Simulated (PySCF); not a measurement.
# From one method to the next for RbNa

Aim: see what other levels and later steps give for RbNa.

The runs use PySCF 2.14.0; method and basis as typed in the scripts.

2 further runs of the same task are left out: 1 for a known fault of the program, 1 that didn't finish.

### Step 1. Where the work starts

RbNa: 2 atoms, charge 0, spin multiplicity 1.

No contacts short enough for the rule that draws bonds.

### Step 2. Base script

input.py reads:

```python
from pyscf import gto, scf, mp

mol = gto.M(
    atom='Rb 0 0 0; Na 0 0 4.18',
    basis='jorge-dzp',
    charge=0,
    spin=0,
    verbose=4,
)
mf = scf.RHF(mol)
mf.kernel()
mp.MP2(mf, frozen=10).kernel()
mf.dip_moment()
print('orbital energies (hartree):', mf.mo_energy[..., max(0, mol.nelec[1]-3):mol.nelec[0]+3].round(4))
```

Run with:

```sh
> OMP_NUM_THREADS=1 python input.py
```

The log of this run is left out.

It gives: E(SCF) = -3099.905348 Eh, 9 cycles, E(MP2) − E(SCF) = -0.13260 Eh, μ = 5.35 D (of the SCF density).

No relativity is included for the heavy element. The bond length is a typed value, not an optimised one.

### Step 3. Polarisability

Variant 1 changes step after the SCF: mp2 → polarizability.

Edit input.py of step 2 so:

```diff
@@ -1,2 +1,3 @@
-from pyscf import gto, scf, mp
+from pyscf import gto, scf
+from pyscf.prop.polarizability import rhf as pol
 
@@ -11,3 +12,4 @@
 mf.kernel()
-mp.MP2(mf, frozen=10).kernel()
+print('polarizability (a.u.)')
+print(pol.Polarizability(mf).polarizability().round(4))
 mf.dip_moment()
```

Run with:

```sh
> OMP_NUM_THREADS=1 python input.py
```

Output:

```text
PySCF version 2.14.0

[INPUT] verbose = 4
[INPUT] num. atoms = 2
[INPUT] num. electrons = 48
[INPUT] charge = 0
[INPUT] spin (= nelec alpha-beta = 2S) = 0
[INPUT] symmetry False subgroup None
[INPUT] Mole.unit = angstrom
[INPUT] Symbol           X                Y                Z      unit          X                Y                Z       unit  Magmom
[INPUT]  1 Rb     0.000000000000   0.000000000000   0.000000000000 AA    0.000000000000   0.000000000000   0.000000000000 Bohr   0.0
[INPUT]  2 Na     0.000000000000   0.000000000000   4.180000000000 AA    0.000000000000   0.000000000000   7.899055200682 Bohr   0.0

nuclear repulsion = 51.5251494843158
number of shells = 28
number of NR pGTOs = 138
number of NR cGTOs = 60
basis = jorge-dzp
ecp = {}

******** <class 'pyscf.scf.hf.RHF'> ********
method = RHF
initial guess = minao
damping factor = 0
level_shift factor = 0
DIIS = <class 'pyscf.scf.diis.CDIIS'>
diis_start_cycle = 1
diis_space = 8
diis_damp = 0
SCF conv_tol = 1e-09
SCF conv_tol_grad = None
SCF max_cycles = 50
direct_scf = True
direct_scf_tol = 1e-13
Set gradient conv threshold to 3.16228e-05
Initial guess from minao.
init E= -3095.08772653887
  HOMO = -0.112695256257125  LUMO = -0.0292765221357879  gap/eV = 2.26994
cycle= 1 E= -3099.8997753018  delta_E= -4.81  |g|= 0.696  |ddm|= 1.63
  HOMO = -0.134381878716153  LUMO = -0.00860980557380206  gap/eV = 3.42243
cycle= 2 E= -3099.90505722908  delta_E= -0.00528  |g|= 0.0675  |ddm|= 0.15
  HOMO = -0.1359548664627  LUMO = -0.0060466503268938  gap/eV = 3.53498
cycle= 3 E= -3099.9052921124  delta_E= -0.000235  |g|= 0.00553  |ddm|= 0.0516
  HOMO = -0.135404948103301  LUMO = -0.00552820505593909  gap/eV = 3.53413
cycle= 4 E= -3099.90533537074  delta_E= -4.33e-05  |g|= 0.00191  |ddm|= 0.0251
  HOMO = -0.13524117015673  LUMO = -0.0052247834393393  gap/eV = 3.53793
cycle= 5 E= -3099.90534721641  delta_E= -1.18e-05  |g|= 0.000516  |ddm|= 0.0187
  HOMO = -0.135132821208627  LUMO = -0.00520570272441895  gap/eV = 3.53550
cycle= 6 E= -3099.9053480039  delta_E= -7.87e-07  |g|= 0.000112  |ddm|= 0.00544
  HOMO = -0.135122858258489  LUMO = -0.0052250457785932  gap/eV = 3.53470
cycle= 7 E= -3099.90534806086  delta_E= -5.7e-08  |g|= 2.28e-05  |ddm|= 0.00168
  HOMO = -0.135122463131244  LUMO = -0.0052285985706759  gap/eV = 3.53459
cycle= 8 E= -3099.9053480629  delta_E= -2.05e-09  |g|= 3.5e-06  |ddm|= 0.000377
  HOMO = -0.135123245158126  LUMO = -0.00522866080728931  gap/eV = 3.53461
cycle= 9 E= -3099.90534806294  delta_E= -3.73e-11  |g|= 5.59e-07  |ddm|= 5.3e-05
  HOMO = -0.135123228936067  LUMO = -0.00522875221808752  gap/eV = 3.53461
Extra cycle  E= -3099.90534806294  delta_E= -3.18e-12  |g|= 2.39e-07  |ddm|= 6.79e-06
converged SCF energy = -3099.90534806294
polarizability (a.u.)
Isotropic polarizability 474.703378602
Polarizability anisotropy 279.746135722
[[381.4547   0.       0.    ]
 [  0.     381.4547   0.    ]
 [  0.       0.     661.2008]]
Dipole moment(X, Y, Z, Debye): -0.00000,  0.00000, -5.35229
orbital energies (hartree): [-0.821  -0.8192 -0.1351 -0.0052  0.0157  0.0157]
```

Run time: 1.6 s. Hardware: 1 thread of Arm Neoverse V1, shared host.

Outcome: E(SCF) = -3099.905348 Eh (no change), 9 cycles, μ = 5.35 D, α(xx, yy, zz) = 381.5, 381.5, 661.2 bohr³.

(Continued in part 2 of 3.)
